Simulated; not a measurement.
# Sb2Br3: one candidate structure, part 3 of 3

Where does Sb2Br3 go from the start given, Mg3P2 type (Pn-3m, No. 224)?

DFT PBE, scalar-relativistic, plane waves, PAW. Earlier steps stand in the parts before.

### 5 Relaxation repeated from the new cell (candidate A)

input.yaml

```yaml
crystal:
  lattice:
    - [7.1060081042, 0.0, 0.0]
    - [0.0, 7.1060081042, 0.0]
    - [0.0, 0.0, 7.1060081042]
  atoms:
    - { symbol: Sb, position: [0.25, 0.25, 0.25] }
    - { symbol: Sb, position: [0.25, 0.75, 0.75] }
    - { symbol: Sb, position: [0.75, 0.75, 0.25] }
    - { symbol: Sb, position: [0.75, 0.25, 0.75] }
    - { symbol: Br, position: [0.0, 0.5, 0.5] }
    - { symbol: Br, position: [0.0, 0.5, 0.0] }
    - { symbol: Br, position: [0.5, 0.0, 0.5] }
    - { symbol: Br, position: [0.0, 0.0, 0.5] }
    - { symbol: Br, position: [0.5, 0.0, 0.0] }
    - { symbol: Br, position: [0.5, 0.5, 0.0] }
basis:
  ecutwfc: 420
kpoints:
  mp_grid: { grid: [6, 6, 6] }
hamiltonian:
  xc: pbe
scf:
  occupations: { method: gaussian, width: 0.1 }
output:
  forces: true
  stress: true
  eigenvalues: true
relax:
  adjacent_minimum: "off"
  f_tol: 0.01
  max_steps: 80
  cell: { stress_tol: 0.05 }
```

Run with:

```
$ dft run input.yaml --threads 1 --pin off --max-ram 2560MiB --backend cpu --events-out ev --progress --plain --runs-dir out
```

Log:

```text
Warning: RAYON_NUM_THREADS=1 ignored (pool sized by the plan → 1); use --threads N
Engine: dft, x86_64-unknown-linux-gnu
Pseudopotentials: kind: paw
Pseudopotential: Sb, paw, valence charge 15, recommended cutoff 420 eV (normal), Sb.paw
Pseudopotential: Br, paw, valence charge 7, recommended cutoff 420 eV (normal), Br.paw
Functional definition: PBE
  parameter kappa = 0.804
  parameter beta = 0.06672455060314922
  exchange = pbe_x(kappa = kappa, mu = beta*pi^2/3)
  correlation = pbe_c(beta = beta)
Crystal: 10 atoms, lattice volume = 358.820 Å³
Basis set: ecut = 420 eV, 6979 PW (Γ), exchange–correlation on 96×96×96 points (8 copies of the dense FFT grid, shifted against one another)
Bands: 62, of which v1, the nominal top of the filled ones, is band 51 counted from 1 (50 counted from 0)
Symmetry: 48 space group operations
Space group: Pn-3m (ITA 224), of the structure as read, at distance tolerance 7.1e-5 Å
k-points: 20 of 216
Non-local potential: Sb, projectors of the file, l = 0: 2, l = 1: 2, l = 2: 2, l = 3: 2
Non-local potential: Br, projectors of the file, l = 0: 2, l = 1: 2, l = 2: 2
PAW form: soft (Blöchl's): semilocal exchange-correlation on the pseudo side does not see the compensation charge
PAW one-centre angular grid: Sb, 590 points (default); XC on 64 Gauss nodes
PAW one-centre angular grid: Br, 110 points (default); XC on 64 Gauss nodes
Initial density: superposition of atomic densities (neutral atoms: chi_scale 0, normalization atom), corrected by the library's trained network
Initial wavefunctions: pseudopotential atomic-orbital guess
Functional: x = pbe(κ = 0.804, μ = 0.2195149727645171), c = pbe(β = 0.06672455060314922)
SCF iter   1: F=—  HF=-42636.412732 eV  |F-HF|=—  |Δ(HF+E_count)|=         —  Δρ=2.26e-3  dr2=1.83e-2  ethr=1.77e-3  ⟨swp⟩=10.6  Hψ=5875  notcnv=0
preconditioner: auto → LDOS  [metal: Δε(μ)=0.053 eV  Ē_g=8.398 eV  σ=0.100 eV  W_gap=0.29  n_scr=80 (ndim 8)  ℏωp=15.4 eV  f_vac=0.123  D(μ)=7.81/eV (n_scr^D=56)  β→1.0]
SCF iter   2: F=—  HF=-42636.406919 eV  |F-HF|=—  |Δ(HF+E_count)|=   5.81e-3  Δρ=7.60e-4  dr2=2.85e-3  ethr=1.79e-5  ⟨swp⟩=3.2  Hψ=2684  notcnv=0  defer=40
SCF iter   3: F=—  HF=-42636.406652 eV  |F-HF|=—  |Δ(HF+E_count)|=   2.67e-4  Δρ=1.87e-4  dr2=2.85e-4  ethr=2.79e-6  ⟨swp⟩=2.0  Hψ=1704  notcnv=0  defer=40
SCF iter   4: F=—  HF=-42636.406666 eV  |F-HF|=—  |Δ(HF+E_count)|=   1.34e-5  Δρ=5.92e-5  dr2=1.39e-5  ethr=2.79e-7  ⟨swp⟩=2.0  Hψ=1707  notcnv=0  defer=40
SCF iter   5: F=—  HF=-42636.406861 eV  |F-HF|=—  |Δ(HF+E_count)|=   1.96e-4  Δρ=1.71e-5  dr2=9.79e-7  ethr=1.36e-8  ⟨swp⟩=2.9  Hψ=2363  notcnv=0  defer=40
SCF iter   6: F=-42636.406861 eV  HF=-42636.406861 eV  |F-HF|=5.99e-8  |Δ(HF+E_count)|=   3.92e-8  Δρ=5.92e-6  dr2=7.09e-8  ethr=9.80e-11  ⟨swp⟩=12.8  Hψ=6727  notcnv=0
SCF 1 converged in 6 iterations: F = -42636.406861 eV  dr2 = 7.09e-8
relax step   1: F+E_penalty+E_count = -42636.40686120 eV  Δ(F+E_penalty+E_count) = +0.000e0 eV  max|allowed force component| = 9.252e-18 eV/Å  Δτ_max = 0.0000 Å  P = -0.002 GPa  Ω = 358.820 Å³  (6 SCF iters, dr2 threshold 1.00e-7 eV, accepted)
Initial density: handed on by an earlier stage of this run
Initial wavefunctions: pseudopotential atomic-orbital guess (no wavefunctions were taken with the density)
iter 1 solved again at ethr=3.71e-7 eV; its pass at ethr=3.10e-3 eV (dr2=3.78e-4 eV) is discarded
SCF iter   1: F=—  HF=-42636.406672 eV  |F-HF|=—  |Δ(HF+E_count)|=         —  Δρ=7.79e-6  dr2=1.13e-7  ethr=3.71e-7  ⟨swp⟩=4.3  Hψ=9567  notcnv=0
eigensolver tolerance schedule: the retry pair's looser diagonalisation over-reported the residual by 3338.93 of it (diagonalisation noise at 0.66 of the residual, at the tolerance the schedule requests for it); recorded, not acted on — ethr = c·dr2/N_el stays at c = 1.0e-1
preconditioner: auto → LDOS  [metal: Δε(μ)=0.048 eV  Ē_g=8.405 eV  σ=0.100 eV  W_gap=0.26  n_scr=80 (ndim 8)  ℏωp=15.4 eV  f_vac=0.129  D(μ)=7.84/eV (n_scr^D=56)  β→1.0]
SCF iter   2: F=—  HF=-42636.406861 eV  |F-HF|=—  |Δ(HF+E_count)|=   1.89e-4  Δρ=6.50e-6  dr2=9.71e-8  ethr=1.11e-10  ⟨swp⟩=3.8  Hψ=3129  notcnv=0
SCF iter   3: F=—  HF=-42636.406861 eV  |F-HF|=—  |Δ(HF+E_count)|=   6.08e-8  Δρ=1.17e-6  dr2=3.27e-9  ethr=9.52e-11  ⟨swp⟩=2.0  Hψ=2265  notcnv=0
SCF iter   4: F=—  HF=-42636.406861 eV  |F-HF|=—  |Δ(HF+E_count)|=  8.44e-10  Δρ=5.46e-7  dr2=5.68e-10  ethr=3.21e-12  ⟨swp⟩=2.4  Hψ=2292  notcnv=0
SCF iter   5: F=-42636.406861 eV  HF=-42636.406861 eV  |F-HF|=5.09e-11  |Δ(HF+E_count)|=  1.53e-10  Δρ=2.30e-7  dr2=9.31e-11  ethr=1.00e-12  ⟨swp⟩=9.2  Hψ=5057  notcnv=0
SCF 2 converged in 5 iterations: F = -42636.406861 eV  dr2 = 9.31e-11
relax step   2: F+E_penalty+E_count = -42636.40686124 eV  Δ(F+E_penalty+E_count) = -3.631e-8 eV  max|allowed force component| = 6.476e-18 eV/Å  Δτ_max = 0.0000 Å  P = -0.002 GPa  Ω = 358.820 Å³  stress off target by 2.41e-3 GPa  SCF on the basis re-selected at this cell (its energy is not comparable with the rows above)  (5 SCF iters)
basis re-selected at this cell: Δ(F+E_penalty+E_count) = -3.631e-8 eV, ΔP = +0.000 GPa vs the last step (what re-selecting the basis moved, of the pressure what is left beyond the Pulay correction that the steps carried, after the strain that the cell walked since its last selection, with what the two solves' SCF thresholds leave and, on support functions, any second-order correction that the steps lacked; it is no measure of the basis error at this ecutwfc). This SCF's stress stands 2.41e-3 GPa from its target on what of the cell is left free (relax.cell.stress_tol is 5.00e-2 GPa) and its largest allowed force component is 6.48e-18 eV/Å (relax.f_tol is 1.00e-2 eV/Å): within both
SCF converged after 5 iterations
Free energy (F): -42636.406861 eV
Harris-Foulkes:  -42636.406861 eV  (|F-HF|=5.09e-11)
Internal energy: -42636.367653 eV  (E = F + TS)
E sigma→0 (E₀):  -42636.387257 eV
Entropy (-TS):   -0.039209 eV (-3.921 meV/atom)
Fermi energy:    5.209249 eV
--- Per-component energies (eV) ---
  E_band       = -1084.105854
  E_kinetic    = 1612.126546
  E_local      = -9496.178083  (includes V_loc(G=0)·N_el)
  E_nonlocal   = 1863.809401
  E_hartree    = 3980.145308
  E_xc         = -2129.980466
  E_vxc        = -992.002944  (∫ρ·V_xc dr)
  E_paw        = -31773.400440  (= ΣΔE_a)
  E_vpaw       = -2032.152101  (= ΣTr[D̂ρ^β])
  E_aug_tail   = -0.000006  (compensation charges beyond the density's cutoff)
  E_ewald      = -6692.889913
  E_smearing   = -0.039209  (= −TS)
  E_closure    = 0.000000  (closes the sum)
  Σ components = -42636.406861   (vs F -42636.406861, Δ=0.00e0)
--- Forces (eV/Å), atoms counted from 1 ---
  atom   1  Sb     0.00000000    -0.00000000    -0.00000000
  atom   2  Sb     0.00000000    -0.00000000    -0.00000000
  atom   3  Sb     0.00000000     0.00000000    -0.00000000
  atom   4  Sb     0.00000000    -0.00000000     0.00000000
  atom   5  Br     0.00000000    -0.00000000     0.00000000
  atom   6  Br    -0.00000000    -0.00000000     0.00000000
  atom   7  Br    -0.00000000    -0.00000000    -0.00000000
  atom   8  Br     0.00000000    -0.00000000     0.00000000
  atom   9  Br     0.00000000     0.00000000    -0.00000000
  atom  10  Br    -0.00000000     0.00000000     0.00000000
  max |Σ_I F_I| component: 6.22e-18 eV/Å
--- Stress (GPa, compression-positive) ---
       -0.002408       0.000000      -0.000000
       -0.000000      -0.002408       0.000000
        0.000000       0.000000      -0.002408
  P = ⅓ Tr σ = -0.0024 GPa (-0.024 kbar)
--- Band table (eV; the first three rows and the last of 20) ---
  k-point 0: bands = ["-24.8391", "-24.8391", "-24.8383", "-24.8383", "-24.8383", "-24.8377", "-24.8377", "-24.8377", "-24.6189", "-24.6189", "-24.6185", "-24.6185", "-24.6185", "-24.6181", "-24.6181", "-24.6181", "-24.5466", "-24.5458", "-24.5458", "-24.5458", "-11.2722", "-10.9153", "-10.9153", "-10.4974", "-10.4974", "-10.3764", "-4.6057", "-4.6057", "-4.6057", "-3.3218", "-0.8024", "-0.8024", "-0.8024", "0.3094", "0.3094", "0.3094", "0.8772", "0.8772", "0.8772", "1.8726", "1.8726", "1.8726", "2.1225", "2.1225", "2.1225", "2.5146", "2.5146", "2.5146", "3.6964", "4.7704", "4.7704", "4.9867", "4.9867", "4.9867", "6.4772", "6.4772", "6.4772", "7.1720", "7.1720", "7.1720", "8.6309", "9.6414"]
  k-point 1: bands = ["-24.8391", "-24.8390", "-24.8383", "-24.8382", "-24.8382", "-24.8378", "-24.8377", "-24.8377", "-24.6189", "-24.6189", "-24.6186", "-24.6185", "-24.6185", "-24.6181", "-24.6181", "-24.6181", "-24.5466", "-24.5458", "-24.5458", "-24.5458", "-11.2475", "-10.9365", "-10.8897", "-10.5281", "-10.4936", "-10.3916", "-4.6029", "-4.6029", "-4.5235", "-3.4176", "-0.7924", "-0.7924", "-0.6533", "0.2181", "0.2181", "0.4117", "0.9065", "0.9065", "0.9261", "1.7667", "1.8694", "1.8694", "2.0210", "2.0846", "2.2056", "2.2056", "2.4983", "2.4983", "3.8299", "4.7933", "4.8661", "5.1018", "5.1018", "5.1432", "6.3057", "6.4310", "6.4310", "7.0277", "7.0277", "7.0845", "8.8408", "9.7631"]
  k-point 2: bands = ["-24.8389", "-24.8388", "-24.8385", "-24.8382", "-24.8382", "-24.8380", "-24.8378", "-24.8378", "-24.6188", "-24.6187", "-24.6186", "-24.6185", "-24.6185", "-24.6183", "-24.6182", "-24.6182", "-24.5464", "-24.5460", "-24.5458", "-24.5458", "-11.1798", "-10.9979", "-10.8181", "-10.6098", "-10.4815", "-10.4257", "-4.5971", "-4.5971", "-4.2989", "-3.6668", "-0.7738", "-0.7738", "-0.2229", "0.0903", "0.0903", "0.6727", "0.8821", "0.8821", "1.0398", "1.2601", "1.5434", "1.7734", "1.9567", "1.9567", "2.3128", "2.3128", "2.4659", "2.4659", "4.1015", "4.6065", "4.9526", "5.3833", "5.3833", "5.8051", "5.8738", "6.3105", "6.3105", "6.7304", "6.7304", "6.8237", "9.3809", "10.0148"]
  k-point 19: bands = ["-24.8385", "-24.8385", "-24.8385", "-24.8384", "-24.8384", "-24.8384", "-24.8377", "-24.8377", "-24.6187", "-24.6187", "-24.6187", "-24.6187", "-24.6187", "-24.6181", "-24.6181", "-24.6181", "-24.5460", "-24.5460", "-24.5460", "-24.5458", "-10.7881", "-10.7881", "-10.7881", "-10.7534", "-10.7534", "-10.7534", "-4.6136", "-4.0953", "-4.0953", "-4.0953", "-0.0095", "0.2783", "0.2783", "0.2783", "0.3351", "0.3351", "0.3351", "0.4211", "0.4211", "1.1246", "1.1246", "1.1246", "1.2829", "1.2829", "2.2083", "2.2083", "2.2083", "2.8043", "4.5390", "4.5390", "4.5390", "6.1129", "6.2716", "6.2716", "6.3245", "6.3245", "6.3245", "6.7072", "6.7072", "6.7072", "9.6995", "11.0395"]
--- Relaxed structure (1 steps of the walk, 1 accepted, 1 SCFs on fresh bases) ---
  F+E_penalty+E_count = -42636.40686124 eV   max|allowed force component| = 6.476e-18 eV/Å   (the final SCF, on the basis selected at the relaxed cell)
  cell:  # Å, volume = 358.8204 Å³
    - [7.1060081042, 0.0, 0.0]
    - [0.0, 7.1060081042, 0.0]
    - [0.0, 0.0, 7.1060081042]
  atoms:
    - { symbol: Sb, position: [0.24999999999999997, 0.24999999999999997, 0.24999999999999997] }
    - { symbol: Sb, position: [0.24999999999999997, 0.7499999999999999, 0.7499999999999999] }
    - { symbol: Sb, position: [0.7499999999999999, 0.7499999999999999, 0.24999999999999997] }
    - { symbol: Sb, position: [0.7499999999999999, 0.24999999999999997, 0.7499999999999999] }
    - { symbol: Br, position: [0.0, 0.49999999999999994, 0.49999999999999994] }
    - { symbol: Br, position: [0.0, 0.49999999999999994, 0.0] }
    - { symbol: Br, position: [0.49999999999999994, 0.0, 0.49999999999999994] }
    - { symbol: Br, position: [0.0, 0.0, 0.49999999999999994] }
    - { symbol: Br, position: [0.49999999999999994, 0.0, 0.0] }
    - { symbol: Br, position: [0.49999999999999994, 0.49999999999999994, 0.0] }
```

It took 32 s on 1 thread of Intel Xeon 6975P-C (Granite Rapids), shared host; peak memory 0.73 GiB.

Relaxation path:

| step | E - E(step 1) (eV/cell) | largest force component (eV/Å) | pressure (GPa) | volume (Å³) |
| --- | --- | --- | --- | --- |
| 1 | 0.0000 | 0.0000 | 0.00 | 358.82 |
| 2 | 0.0000 | 0.0000 | 0.00 | 358.82 |

Step 1 is the start. Step 2 repeats the geometry before it on a plane-wave basis chosen anew for that cell, so its energy need not be comparable with the rows above.

|  | before | after | change |
| --- | --- | --- | --- |
| a (Å) | 7.106 | 7.106 | 0.0 % |
| b (Å) | 7.106 | 7.106 | 0.0 % |
| c (Å) | 7.106 | 7.106 | 0.0 % |
| volume (Å³/atom) | 35.88 | 35.88 | 0.0 % |
| shortest distance (Å) | 3.077 | 3.077 | 0.0 % |
| space group (0.01 Å) | Pn-3m | Pn-3m | same |

Forces and stress were held to the start's 48 operations: a distortion of lower symmetry was not tested.

### 6 Changed: xc revpbe, mixing.algorithm anderson, mixing.beta 0.2, mixing.ndim 4, ecutwfc left out

input.yaml: that of step 5 with these lines changed.

```diff
@@ -16,4 +16,2 @@
     - { symbol: Br, position: [0.5, 0.5, 0.0] }
-basis:
-  ecutwfc: 420
 kpoints:
@@ -21,13 +19,9 @@
 hamiltonian:
-  xc: pbe
+  xc: revpbe
 scf:
   occupations: { method: gaussian, width: 0.1 }
+  mixing: { algorithm: anderson, beta: 0.2, ndim: 4 }
 output:
   forces: true
+  eigenvalues: true
   stress: true
-  eigenvalues: true
-relax:
-  adjacent_minimum: "off"
-  f_tol: 0.01
-  max_steps: 80
-  cell: { stress_tol: 0.05 }
```

Run with:

```
$ dft run input.yaml --threads 1 --pin off --max-ram 2560MiB --backend cpu --events-out ev --progress --plain --runs-dir out
```

Log, cut to the lines that bear on the results:

```text
Warning: RAYON_NUM_THREADS=1 ignored (pool sized by the plan → 1); use --threads N
[...]
[... 3 set-up lines as earlier in the session ...]
Functional definition: revPBE
[...]
Crystal: 10 atoms, lattice volume = 358.820 Å³
[...]
  atom   5  Br     0.00000000    -0.00000000     0.00000000
  atom   6  Br     0.00000000    -0.00000000     0.00000000
  atom   7  Br    -0.00000000     0.00000000    -0.00000000
  atom   8  Br    -0.00000000    -0.00000000    -0.00000000
[...]
--- Stress (GPa, compression-positive) ---
        0.984306       0.000000       0.000000
       -0.000000       0.984306       0.000000
       -0.000000       0.000000       0.984306
  P = ⅓ Tr σ = 0.9843 GPa (9.843 kbar)
--- Band table (eV; the first three rows and the last of 20) ---
[...]
```

It took 18 s on 1 thread of Intel Xeon 6975P-C (Granite Rapids), shared host; peak memory 0.7 GiB.

```tsv
run	ending	energy change	pressure (GPa)	gap (eV)	force (eV/Å)	cycles	time
step 5	converged	-	0.0	0.00	0.00	-	32 s
variant	converged	not comparable	1.0	0.00	0.00	10	18 s
```

After a change of functional the difference of the totals has no physical meaning; the pressure goes from 0.0 to 1.0 GPa. At this fixed cell a higher pressure means that this functional prefers a larger volume than the reference.

### 7 Ranking

What follows sums up all 3 parts.

Formation energies count from the elements, computed with the same settings in runs not shown here.

Rows marked E are candidates relaxed earlier by the same steps.

| candidate | start | space group at the end | atoms | volume (Å³/atom) | energy above the lowest (meV/atom) | gap on the mesh (eV) | formation energy (eV/atom) |
| --- | --- | --- | --- | --- | --- | --- | --- |
| E1 | tetradymite type (R-3m, No. 166) | R-3m | 5 | 34.87 | 0.0 | 0.00 | -0.021 |
| A | Mg3P2 type (Pn-3m, No. 224) | Pn-3m | 10 | 35.88 | 86.2 | 0.00 | +0.065 |

What this shows: The lowest is E1, in R-3m; A follows 86 meV/atom higher. The ranking holds among these candidates alone. With -0.02 eV/atom the lowest lies under the elements, which doesn't yet make it stable against other compounds of them. The runs treat Sb without spin-orbit coupling.
